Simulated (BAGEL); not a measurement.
# HF/STO-3G (density fitting with qzvpp-jkfit) run of BF3 (SMILES FB(F)F)

Aim: the electronic atomisation energy of BF3 at HF/STO-3G (density fitting with qzvpp-jkfit), from 3 runs. 

The calculation is run with BAGEL 1.2.2.

9 further runs of the same task are left out: 9 set aside as unsound or not needed.

**1. Starting point**

The species is BF3 (4 atoms), meant as a singlet with charge 0. SMILES: `FB(F)F`. Geometry: relaxed at GFN2-xTB.

Bond lengths: B1–F2 1.301 Å, B1–F3 1.301 Å, B1–F4 1.301 Å. Angles: F2–B1–F3 120.0°, F2–B1–F4 120.0°, F3–B1–F4 120.0°.

**2. The energy at HF/STO-3G (density fitting with qzvpp-jkfit)**

calc.json

```json
{ "bagel" : [

{
  "title" : "molecule",
  "basis" : "sto-3g",
  "df_basis" : "qzvpp-jkfit",
  "angstrom" : "true",
  "geometry" : [
    { "atom" : "B", "xyz" : [       0.000110,       0.000040,      -0.000210 ] },
    { "atom" : "F", "xyz" : [       1.300290,      -0.027650,       0.013460 ] },
    { "atom" : "F", "xyz" : [      -0.626240,       1.139760,      -0.017260 ] },
    { "atom" : "F", "xyz" : [      -0.674160,      -1.112140,       0.004010 ] }
  ]
},

{
  "title" : "hf"
},

{
  "title" : "print",
  "file" : "orbitals.molden",
  "orbitals" : "true"
}

]}
```

Run with:

```bash
$ BAGEL_NUM_THREADS=1 BAGEL calc.json > calc.out
```

Standard output:

```text
* using 1 threads per process

  ===============================================================
  ===============================================================

  *** Geometry ***

  { "atom" : "B", "xyz" : [      0.000208,      0.000076,     -0.000397 ] },
  { "atom" : "F", "xyz" : [      2.457192,     -0.052251,      0.025436 ] },
  { "atom" : "F", "xyz" : [     -1.183422,      2.153834,     -0.032617 ] },
  { "atom" : "F", "xyz" : [     -1.273978,     -2.101640,      0.007578 ] },

  Number of auxiliary basis functions:      306

  Since a DF basis is specified, we compute 2- and 3-index integrals:
    o Being stored without compression. Storage requirement is 0.001 GB

  Number of basis functions:       20
  Number of electrons      :       32

    * METHOD: MOLECULE                             0.06

  *** RHF ***

  === Nuclear Repulsion ===
   112.0111739615

      * DIIS with orbital gradients will be used.

  === RHF iteration (sto-3g) ===
      0       -318.56160881          0.02961477           0.00
      1       -318.65898300          0.00544872           0.00
      2       -318.66190412          0.00075013           0.00
      3       -318.66201237          0.00007304           0.00
      4       -318.66201361          0.00001252           0.00
      5       -318.66201364          0.00000236           0.00
      6       -318.66201364          0.00000039           0.00
      7       -318.66201364          0.00000004           0.00
      8       -318.66201364          0.00000000           0.00
    * SCF iteration converged.

    * Permanent dipole moment:
           (   -0.000358,    -0.000118,     0.000480) a.u.

    * METHOD: HF                                   0.06

    * METHOD: PRINT                                0.00

  ===============================================================
```

Wall time 0.24 s (1 thread of Arm Neoverse V1, shared host).

**3. The B atom, same level**

input.json

```json
{ "bagel": [

{
  "title": "molecule",
  "basis": "sto-3g",
  "df_basis": "qzvpp-jkfit",
  "angstrom": true,
  "geometry": [
    { "atom": "B", "xyz": [    0.000000,    0.000000,    0.000000 ] }
  ]
},
{
  "title": "uhf",
  "nopen": 1
},
{
  "title": "print",
  "file": "orbitals.molden",
  "orbitals": true
}

]}
```

Run with:

```bash
$ BAGEL_NUM_THREADS=1 BAGEL input.json > input.out
```

Standard output:

```text
* using 1 threads per process

  ===============================================================
  ===============================================================

  *** Geometry ***

  { "atom" : "B", "xyz" : [      0.000000,      0.000000,      0.000000 ] },

  Number of auxiliary basis functions:       75

  Since a DF basis is specified, we compute 2- and 3-index integrals:
    o Being stored without compression. Storage requirement is 0.000 GB

  Number of basis functions:        5
  Number of electrons      :        5

    * METHOD: MOLECULE                             0.01

  *** Open-shell HF ***

  === Nuclear Repulsion ===
     0.0000000000

      * DIIS with orbital gradients will be used.

  === UHF iteration (sto-3g) ===
      0        -24.14911660          0.00000000           0.00
    * SCF iteration converged.

    * S^2 (UHF) is 0.7500

    * Permanent dipole moment:
           (   -0.000000,    -0.000000,     0.000000) a.u.

    * METHOD: UHF                                  0.01

    * METHOD: PRINT                                0.00

  ===============================================================
```

Run time: 0.14 s. Hardware: 1 thread of Arm Neoverse V1, shared host.

**4. The F atom at the same level**

calc.json

```json
{ "bagel" : [

{
  "title" : "molecule",
  "basis" : "sto-3g",
  "df_basis" : "qzvpp-jkfit",
  "angstrom" : "true",
  "geometry" : [
    { "atom" : "F", "xyz" : [       0.000000,       0.000000,       0.000000 ] }
  ]
},

{ "title" : "uhf", "nopen" : 1 },

{ "title" : "print", "file" : "orbitals.molden", "orbitals" : "true" }

]}
```

Run the same way, it converges to -97.98659 Eh (log not shown).

**5. What came out**

At HF/STO-3G (density fitting with qzvpp-jkfit):

| quantity | value |
| --- | --- |
| molecule: total energy | -318.66201 Eh |
| molecule: dipole moment | 0.00 D |
| molecule: HOMO energy | -13.06 eV |
| molecule: LUMO energy | 9.47 eV |
| molecule: HOMO–LUMO gap | 22.53 eV |
| B atom: total energy | -24.14912 Eh |
| B atom: dipole moment | 0.00 D |
| B atom: ⟨S²⟩ | 0.750 |
| F atom: total energy | -97.98659 Eh |
| F atom: dipole moment | 0.00 D |
| F atom: ⟨S²⟩ | 0.750 |
| electronic atomisation energy | 15.052 eV |

In words: Taking the molecule apart into free atoms costs 15.05 eV (347 kcal/mol), before zero-point energy and without spin-orbit coupling. Hartree–Fock lacks the correlation of the bonding pairs, which as a rule makes this value much too low; in minimal bases other errors can mask that. In a minimal basis such a difference can be off by several eV, whatever the method.
